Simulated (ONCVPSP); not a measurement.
**Pa: generating and testing an ONCV potential**

Do these settings give a usable potential? It is generated, then checked for transferability, scattering, ghosts and hardness.

Method: ONCVPSP 4.0.1, PBE, scalar-relativistic.

**1. Settings**

The settings as typed:

- element: protactinium (Pa, Z = 91)
- type: optimised norm-conserving Vanderbilt (ONCV)
- frozen core: [Rn]
- valence charge: 5
- reference configuration: 5f2 6d1 7s2
- partial waves: 7s: rc 3.70 bohr, ncon 4, nbas 7, qcut 1.5 1/bohr, 2 projectors, debl 3 Ha; p scattering state at 0.17 Ha: rc 3.60 bohr, ncon 4, nbas 7, qcut 2.6 1/bohr, 1 projector; 6d: rc 3.85 bohr, ncon 5, nbas 10, qcut 4.6 1/bohr, 1 projector; 5f: rc 1.35 bohr, ncon 4, nbas 7, qcut 7.6 1/bohr, 2 projectors, debl 1.7 Ha
- local potential: polynomial inside 0.85 bohr (lpopt 4, dvloc0 2 Ha)
- core correction: Teter function, fcfact 1.75, rcfact 1.8

The outer shells as boxes (Hund's rule for the drawing; the calculation is spin-unpolarised):

```
[Rn] core
5f [↑ ][↑ ][  ][  ][  ][  ][  ]
6d [↑ ][  ][  ][  ][  ]
7s [↑↓]
```

An earlier all-electron run gives the scale for the radii.

All-electron outer shells of the reference configuration (PBE, scalar-relativistic, ld1.x):

| shell | level (eV) | outermost node (bohr) | outermost maximum (bohr) |
| --- | --- | --- | --- |
| 6p | -22.40 | 0.91 | 1.65 |
| 7s | -4.16 | 1.79 | 3.54 |
| 6d | -2.37 | 1.10 | 2.46 |
| 5f | -2.35 | 0.45 | 1.11 |
| 7p | -1.16 | 2.27 | 5.02 |

**2. Generation**

Pa.dat

```
# ATOM AND REFERENCE CONFIGURATION
# atsym  z   nc   nv     iexc    psfile
  Pa 91.00   15    3        4      upf
#
#   n    l    f
    1    0    2.00
    2    0    2.00
    2    1    6.00
    3    0    2.00
    3    1    6.00
    3    2   10.00
    4    0    2.00
    4    1    6.00
    4    2   10.00
    4    3   14.00
    5    0    2.00
    5    1    6.00
    5    2   10.00
    6    0    2.00
    6    1    6.00
    5    3    2.00
    6    2    1.00
    7    0    2.00
#
# PSEUDOPOTENTIAL AND OPTIMIZATION
# lmax
    3
#
#   l,   rc,      ep,       ncon, nbas, qcut
    0    3.70    0.00    4    7    1.50
    1    3.60    0.17    4    7    2.60
    2    3.85    0.00    5   10    4.60
    3    1.35    0.00    4    7    7.60
#
# LOCAL POTENTIAL
# lloc, lpopt,  rc(5),   dvloc0
    4    4    0.85    2.00
#
# VANDERBILT-KLEINMAN-BYLANDER PROJECTORs
# l, nproj, debl
    0    2    3.00
    1    1    0.80
    2    1    2.90
    3    2    1.70
#
# MODEL CORE CHARGE
# icmod, fcfact, rcfact
    3    1.75    1.80
#
# LOG DERIVATIVE ANALYSIS
# epsh1, epsh2, depsh
   -2.00    5.00    0.02
#
# OUTPUT GRID
# rlmax, drl
    6.00    0.01
#
# TEST CONFIGURATIONS
# ncnf
    4
# nvcnf
#   n    l    f
    3
    5    3    2.00
    6    2    1.00
    7    0    1.00
#
    3
    5    3    2.00
    6    2    1.00
    7    0    0.00
#
    3
    5    3    2.00
    6    2    0.00
    7    0    0.00
#
    3
    5    3    2.00
    6    2    2.00
    7    0    0.00
#
```

The run is started by

```sh
$ oncvpsp.x < Pa.dat > Pa.out
```

Output in Pa.out (without the consistency checks and plot data):

```text
ONCVPSP  (Optimized Norm-Conservinng Vanderbilt PSeudopotential)
scalar-relativistic version 4.0.1

#   n    l    f        energy (Ha)
    1    0    2.00    -4.1546853E+03
    2    0    2.00    -7.7355449E+02
    2    1    6.00    -6.4460780E+02
    3    0    2.00    -1.9454689E+02
    3    1    6.00    -1.5866948E+02
    3    2   10.00    -1.2712722E+02
    4    0    2.00    -4.9199858E+01
    4    1    6.00    -3.7481585E+01
    4    2   10.00    -2.5541853E+01
    4    3   14.00    -1.2821081E+01
    5    0    2.00    -1.0828283E+01
    5    1    6.00    -7.2366864E+00
    5    2   10.00    -3.4216889E+00
    6    0    2.00    -1.6784962E+00
    6    1    6.00    -8.2314797E-01
    5    3    2.00    -8.6325789E-02
    6    2    1.00    -8.6940011E-02
    7    0    2.00    -1.5294154E-01

Reference configufation results
  iterations    26
  all-electron total energy (Ha)   -2.72059121D+04

Begin loop to  construct optimized pseudo wave functions
and semi-local pseudopoentials for all angular momenta

   Wellstate for l =  0  n = 11
     eigenvalue =   2.8471
     asymptotic potential =   3.3471
     half-point radius =  6.5478

Calculating optimized projector #   1

 for l=   0

    Fraction of norm inside rc  0.421183
    Optimizing pswf for qcut=   1.50 a_B^-1,  ecut=   1.13 Ha
    Residual kinetic energy error=  5.21D-03 Ha

    Energy error per electron        Cutoff
         Ha          eV             Ha
         0.01000     0.27211        0.84
         0.00100     0.02721        3.34
         0.00010     0.00272        7.75
         0.00001     0.00027        9.25

Calculating optimized projector #   2

 for l=   0

    Fraction of norm inside rc  0.168086
    Optimizing pswf for qcut=   1.50 a_B^-1,  ecut=   1.13 Ha
    Residual kinetic energy error=  8.63D-01 Ha

    Energy error per electron        Cutoff
         Ha          eV             Ha
         0.01000     0.27211        9.51
         0.00100     0.02721       12.46
         0.00010     0.00272       14.49
         0.00001     0.00027       19.39

WARNING wellstate: moderately localized bound state found for n= 7 l=  1
WARNING scattering state with energy  0.05000000
WARNING will be used for the first projector

   Wellstate for l =  1  n =  7
     eigenvalue =   0.0500
     asymptotic potential =   0.5500
     half-point radius =  6.2352

Calculating optimized projector #   1

 for l=   1

    Fraction of norm inside rc  0.269332
    Optimizing pswf for qcut=   2.60 a_B^-1,  ecut=   3.39 Ha
    Residual kinetic energy error=  9.87D-04 Ha

    Energy error per electron        Cutoff
         Ha          eV             Ha
         0.01000     0.27211        0.95
         0.00100     0.02721        3.72
         0.00010     0.00272       10.53
         0.00001     0.00027       14.24

Calculating optimized projector #   1

 for l=   2

    Fraction of norm inside rc  0.708934
    Optimizing pswf for qcut=   4.60 a_B^-1,  ecut=  10.57 Ha
    Residual kinetic energy error=  1.95D-09 Ha

    Energy error per electron        Cutoff
         Ha          eV             Ha
         0.01000     0.27211        3.22
         0.00100     0.02721        4.62
         0.00010     0.00272        5.75
         0.00001     0.00027        6.70

   Wellstate for l =  3  n =  6
     eigenvalue =   1.6137
     asymptotic potential =   2.1137
     half-point radius =  2.7924

Calculating optimized projector #   1

 for l=   3

    Fraction of norm inside rc  0.458615
    Optimizing pswf for qcut=   7.59 a_B^-1,  ecut=  28.84 Ha
    Residual kinetic energy error=  3.55D-02 Ha

    Energy error per electron        Cutoff
         Ha          eV             Ha
         0.01000     0.27211       50.13
         0.00100     0.02721      102.06
         0.00010     0.00272      117.70
         0.00001     0.00027      160.61

Calculating optimized projector #   2

 for l=   3

    Fraction of norm inside rc  0.168924
    Optimizing pswf for qcut=   7.59 a_B^-1,  ecut=  28.84 Ha
    Residual kinetic energy error=  3.68D-02 Ha

    Energy error per electron        Cutoff
         Ha          eV             Ha
         0.01000     0.27211       33.66
         0.00100     0.02721       61.47
         0.00010     0.00272      138.32
         0.00001     0.00027      161.77

Construct Vanderbilt / Kleinmman-Bylander projectors

B matrix Hermiticity error, ll=   0
   1   2   -7.8001E-05

  Orthonormal projector coefficients  1.3915E+01  1.1391E+00

B matrix Hermiticity error, ll=   3
   1   2    3.5007E-04

  Orthonormal projector coefficients -1.8571E+01  1.1572E+01

Model core correction analysis
  based on d2Exc/dn_idn_j

d2excae - all-electron derivatives

   -1.439192D-02   -6.117152D-03   -3.433725D-03
   -6.116829D-03   -1.620255D-02   -1.580491D-02
   -3.432990D-03   -1.580213D-02   -2.219488D-02

d2excps - pseudofunction derivatives with no core correction

   -6.954087D-02   -1.612907D-02   -5.412418D-03
   -1.612775D-02   -2.728224D-02   -2.005689D-02
   -5.413317D-03   -2.005480D-02   -2.399283D-02

rms 2nd derivative error    1.947037E-02

rmatch, rhocmatch    2.8372    0.1264

Teter function model core charge with specified parameters

d2excps - pseudofunction derivatives with core correction

   -6.142376D-02   -1.246161D-02   -4.276808D-03
   -1.246265D-02   -1.947742D-02   -1.476712D-02
   -4.277473D-03   -1.476621D-02   -1.800344D-02

rms 2nd derivative error    1.607062E-02

Pseudoatom total energy   -4.261275

Diagnostic tests using Vanderbilt-Kleinman-Bylander pseudopotentials
  1 or more projectors used as specified by nproj input data

   l    rcore       rmatch      e in        delta e   norm test  slope test

   0   3.7136190   3.8263725  -0.1529415  -0.0000002   1.0000148   1.0000215
   0   3.7136190   3.8263725   2.8470584   0.0000011   1.0001386   1.0001386

   1   3.6041881   3.7136190   0.0500000   0.0000008   1.0000007   1.0000007

   2   3.8724268   3.9900020  -0.0869400  -0.0000001   0.9999998   1.0000019

   3   1.3512590   1.3922862  -0.0863258   0.0000336   1.0001521   1.0000672
   3   1.3512590   1.3922862   1.6136742  -0.0000224   1.0004762   1.0004762

 Testing for bound ghosts
   n   l    E NL Schr. Eq   E Basis Diag.   E Cutoff

       0                      -13.246577     13.55  WARNING - GHOST(-)
       0                       -1.217719     13.55  WARNING - GHOST(-)
   1   0       -0.152942       -0.152577     13.55

       1                      -10.975329     11.67  WARNING - GHOST(-)
       1                       -1.301554     11.67  WARNING - GHOST(-)
       1                       -0.035297     11.67  WARNING - GHOST(-)

       2                       -2.672526     29.56  WARNING - GHOST(-)
   3   2       -0.086940       -0.086743     29.56

   4   3       -0.086292       -0.070143    161.73

 Testing for highly-localized positive-energy ghosts
       l    <radius>/rc     E Basis Diag.   E Cutoff

       0        0.793538        3.639096     13.55  WARNING - GHOST(+)

       3        0.827277       40.630416    161.73  WARNING - GHOST(+)

Test configuration 0

   n   l     f        eae           eps        diff
   1   0  2.0000-4154.68530992
   2   0  2.0000 -773.55449101
   2   1  6.0000 -644.60780147
   3   0  2.0000 -194.54688727
   3   1  6.0000 -158.66947650
   3   2 10.0000 -127.12722405
   4   0  2.0000  -49.19985823
   4   1  6.0000  -37.48158467
   4   2 10.0000  -25.54185322
   4   3 14.0000  -12.82108057
   5   0  2.0000  -10.82828321
   5   1  6.0000   -7.23668636
   5   2 10.0000   -3.42168886
   6   0  2.0000   -1.67849623
   6   1  6.0000   -0.82314797
   5   3  2.0000   -0.08632579   -0.08629217    3.36D-05
   6   2  1.0000   -0.08694001   -0.08694010   -8.41D-08
   7   0  2.0000   -0.15294154   -0.15294175   -2.03D-07

    Total energies and differences
      AE_ref= -2.72059121D+04  AE_tst= -2.72059121D+04  dif=  0.00D+00
      PS_ref= -4.26127524D+00  PS_tst= -4.26127524D+00  dif= -7.99D-15
      PSP excitation error=  7.99D-15

Test configuration 1

   n   l     f        eae           eps        diff
   1   0  2.0000-4154.90484182
   2   0  2.0000 -773.77307623
   2   1  6.0000 -644.82640850
   3   0  2.0000 -194.76509858
   3   1  6.0000 -158.88768961
   3   2 10.0000 -127.34542134
   4   0  2.0000  -49.41815197
   4   1  6.0000  -37.69987797
   4   2 10.0000  -25.76012630
   4   3 14.0000  -13.03931303
   5   0  2.0000  -11.04646966
   5   1  6.0000   -7.45489924
   5   2 10.0000   -3.63992666
   6   0  2.0000   -1.89764800
   6   1  6.0000   -1.04214808
   5   3  2.0000   -0.30351934   -0.30573851   -2.22D-03
   6   2  1.0000   -0.28714305   -0.29130217   -4.16D-03
   7   0  1.0000   -0.33524932   -0.34126389   -6.01D-03

    Total energies and differences
      AE_ref= -2.72059121D+04  AE_tst= -2.72056700D+04  dif=  2.42D-01
      PS_ref= -4.26127524D+00  PS_tst= -4.01625022D+00  dif=  2.45D-01
      PSP excitation error= -2.90D-03

Test configuration 2

   n   l     f        eae           eps        diff
   1   0  2.0000-4155.16060262
   2   0  2.0000 -774.02761036
   2   1  6.0000 -645.08096444
   3   0  2.0000 -195.01908054
   3   1  6.0000 -159.14167013
   3   2 10.0000 -127.59939485
   4   0  2.0000  -49.67216155
   4   1  6.0000  -37.95387320
   4   2 10.0000  -26.01408743
   4   3 14.0000  -13.29321723
   5   0  2.0000  -11.30010344
   5   1  6.0000   -7.70848227
   5   2 10.0000   -3.89339336
   6   0  2.0000   -2.15114601
   6   1  6.0000   -1.29344653
   5   3  2.0000   -0.55399868   -0.55993385   -5.94D-03
   6   2  1.0000   -0.51443198   -0.52312795   -8.70D-03

    Total energies and differences
      AE_ref= -2.72059121D+04  AE_tst= -2.72052355D+04  dif=  6.77D-01
      PS_ref= -4.26127524D+00  PS_tst= -3.57220760D+00  dif=  6.89D-01
      PSP excitation error= -1.24D-02

Test configuration 3

psatom: WARNING lschvkbb convergence error n,l,iter=   4   3   4
ea(ii),et,emin,emax -9.483638E-02 -1.043200E-01 -1.043200E-01 -1.043200E-01
run_config: WARNING for fully non-local PS atom, stg. 1
 WARNING no output for configuration 4

Test configuration 4

   n   l     f        eae           eps        diff
   1   0  2.0000-4154.86222853
   2   0  2.0000 -773.72863055
   2   1  6.0000 -644.78196213
   3   0  2.0000 -194.72137516
   3   1  6.0000 -158.84397876
   3   2 10.0000 -127.30151346
   4   0  2.0000  -49.37463701
   4   1  6.0000  -37.65634701
   4   2 10.0000  -25.71655104
   4   3 14.0000  -12.99580445
   5   0  2.0000  -11.00300561
   5   1  6.0000   -7.41128077
   5   2 10.0000   -3.59560988
   6   0  2.0000   -1.85240458
   6   1  6.0000   -1.00093819
   5   3  2.0000   -0.26130004   -0.25771824    3.58D-03
   6   2  2.0000   -0.25908092   -0.26504084   -5.96D-03

    Total energies and differences
      AE_ref= -2.72059121D+04  AE_tst= -2.72056185D+04  dif=  2.94D-01
      PS_ref= -4.26127524D+00  PS_tst= -3.96283466D+00  dif=  2.98D-01
      PSP excitation error= -4.83D-03
```

It took 4.9 s on 1 thread of Intel Xeon 6975P-C, shared host.

The projector energies used in the p channel were 0.050 Ha; the program set a typed value aside.

All-electron and pseudo partial waves u(r) = r·R(r), from the program's wave files:

```tsv
r (bohr)	7s AE	7s PS	5f AE	5f PS
0.192	-0.0594	0.0082	-0.3649	0.0095
0.385	0.0368	0.0194	-0.1706	0.1025
0.578	0.1712	0.0355	0.3298	0.3406
0.770	0.0053	0.0566	0.6643	0.6803
0.962	-0.1852	0.0816	0.8081	0.8654
1.155	-0.2714	0.1092	0.8319	0.8425
1.348	-0.2514	0.1383	0.7946	0.7945
1.540	-0.1628	0.1696	0.7307	0.7306
1.732	-0.0419	0.2050	0.6576	0.6575
1.925	0.0865	0.2468	0.5841	0.5840
2.118	0.2063	0.2956	0.5151	0.5150
2.310	0.3092	0.3497	0.4530	0.4529
2.502	0.3931	0.4057	0.3980	0.3980
2.695	0.4584	0.4587	0.3498	0.3498
2.888	0.5063	0.5036	0.3079	0.3079
3.080	0.5387	0.5368	0.2720	0.2719
3.272	0.5583	0.5576	0.2408	0.2408
3.465	0.5671	0.5670	0.2137	0.2137
3.658	0.5670	0.5670	0.1901	0.1901
3.850	0.5598	0.5597	0.1696	0.1696
4.043	0.5466	0.5466	0.1516	0.1516
4.235	0.5291	0.5291	0.1357	0.1357
4.428	0.5081	0.5081	0.1217	0.1217
4.620	0.4848	0.4848	0.1092	0.1092
4.812	0.4599	0.4599	0.0982	0.0982
5.005	0.4339	0.4339	0.0883	0.0883
```

Densities times 4π (e/bohr³); a dash where the program caps the true core:

```tsv
r (bohr)	pseudo valence	true core	model core
0.192	0.008609	–	0.2203
0.578	0.7069	–	0.2125
0.962	1.658	–	0.1977
1.348	0.7705	5.545	0.1773
1.732	0.3886	2.228	0.1532
2.118	0.227	0.8745	0.1273
2.502	0.1582	0.3177	0.1017
2.888	0.1223	0.1098	0.07778
3.272	0.09502	0.03748	0.05701
3.658	0.0707	0.01267	0.03977
4.043	0.05069	0.004291	0.02637
4.428	0.03524	0.001455	0.01652
4.812	0.02392	0.0004945	0.009713
```

**3. The configuration tests of the same run**

1 test gave no usable energy difference (5f2 6d0 7s0).

Energies count from the reference configuration 5f2 6d1 7s2; the error is all-electron less pseudo.

```csv
valence configuration,charge,ΔE all-electron (eV),error AE − PS (meV)
5f2 6d1 7s1,+1,6.589,-79
5f2 6d1 7s0,+2,18.413,-337
5f2 6d2 7s0,+1,7.990,-131
```

**4. Does it scatter like the atom?**

Taken from the files of the generation run. The phase is arctan(r·R′/R) of the radial function R, unwrapped, with energies in Ha. A pole is an energy at which the radial function vanishes at the test radius. The pseudo phase is shifted by a multiple of π to meet the all-electron one at the reference energy. Levels narrower than the energy grid can be missing from the poles. The last column is the largest difference on the grid between −0.5 and +0.5 Ha.

| channel | radius (bohr) | reference (Ha) | poles AE | poles PS | window around the reference with phases within 0.05 rad (Ha) | largest difference near zero (rad) |
| --- | --- | --- | --- | --- | --- | --- |
| s | 3.76 | -0.15 | -1.67, 0.42, 2.80 | -1.21, 0.41, 2.80, 3.84 | -1.2 to 1.0 | 0.006 |
| p | 3.65 | 0.05 | -0.79, 1.10, 3.87 | -1.29, 0.69, 2.48 | -0.4 to 0.3 | 0.066 |
| d | 3.92 | -0.09 | 0.09, 1.67, 4.17 | 0.09, 1.58, 3.70 | below 0.5 | 0.006 |
| f | 1.37 | -0.09 | 2.33 | 2.33 | the whole range | 0.000 |

Phases (rad) along the scan:

```tsv
E (Ha)	p AE	p PS	d AE	d PS
-1.98	1.395	1.398	1.420	1.420
-1.62	1.367	1.365	1.401	1.401
-1.26	1.312	-1.681	1.371	1.371
-0.90	0.769	-1.822	1.318	1.318
-0.54	-1.858	-1.929	1.186	1.185
-0.18	-2.212	-2.245	-0.300	-0.301
0.18	-3.853	-3.882	-1.668	-1.669
0.54	-4.503	-4.596	-2.289	-2.331
0.90	-4.660	-4.918	-4.338	-4.370
1.26	-4.750	-7.165	-4.606	-4.622
1.62	-4.846	-7.678	-4.702	-4.721
1.98	-5.085	-7.780	-4.778	-4.819
2.34	-7.008	-7.836	-4.907	-5.156
2.70	-7.640	-7.882	-5.956	-7.516
3.06	-7.755	-7.935	-7.613	-7.749
3.42	-7.809	-8.036	-7.757	-7.819
3.78	-7.846	-8.593	-7.814	-7.864
4.14	-7.879	-10.660	-7.851	-7.911
4.50	-7.917	-10.865	-7.885	-7.994
4.86	-7.977	-10.929	-7.929	-8.463
```

**5. Plane-wave cutoff and ghosts**

Read off the output, the cutoffs (Ha) at which the residual kinetic energy of the hardest occupied pseudo-wave falls to 1 and 0.1 mHa per electron: 102 Ha and 118 Ha.

The program's own ghost test: GHOST(-) flagged for s at -360.5 eV, s at -33.1 eV, p at -298.7 eV, p at -35.4 eV, d at -72.7 eV (a further GHOST(-) flag falls on a real empty level of the atom); GHOST(+) flagged for s at 99.0 eV, f at 1105.6 eV.

Cutoff (Ha) at which the first wave of each channel reaches a given error (Ha per electron):

```tsv
error	s	p	d	f
1.0e-02	0.8	1.0	3.2	50.1
3.2e-03	1.5	2.5	3.9	89.9
1.0e-03	3.3	3.7	4.6	102.1
3.2e-04	6.5	8.4	5.2	110.2
1.0e-04	7.7	10.5	5.8	117.7
3.2e-05	8.5	11.7	6.3	144.2
1.0e-05	9.2	14.2	6.7	160.6
```

**6. Results**

```
                                                quantity                                                                        value
  cutoffs for 1 and 0.1 mHa per electron, occupied waves                                                            102 Ha and 118 Ha
                                            bound ghosts  s at -360.46 eV, s at -33.14 eV, p at -298.65 eV, p at -35.42 eV and 1 more
                                          GHOST(+) flags                                                     s at 99 eV, f at 1106 eV
                            largest test error (AE − PS)                                  -337 meV, for 5f2 6d1 7s0 (1 test unsolved)
largest phase difference near zero energy, channels read                                                                    0.066 rad
 rms error of d²Exc/dn², without and with the model core                                                          19.47 and 16.07 mHa
                 projector energies reset by the program                                                                  p: 0.050 Ha
```

It has a bound ghost (s, p, d), a state that the atom doesn't have, and that rules the file out. The worst unpolarised test, 5f2 6d1 7s0, is off by 337 meV on 18.4 eV; by total energies transferability rates as poor. Of the tests 1 gave no usable energy difference, which is a warning in itself. The potential is very hard: the looser tolerance needs 102 Ha. At the looser tolerance the 5f wave is the slowest; 6d needs 5 Ha. Near zero energy the largest phase difference among the channels read is 0.07 rad, in the p channel. The program also flags highly localised states, GHOST(+) (s, f).
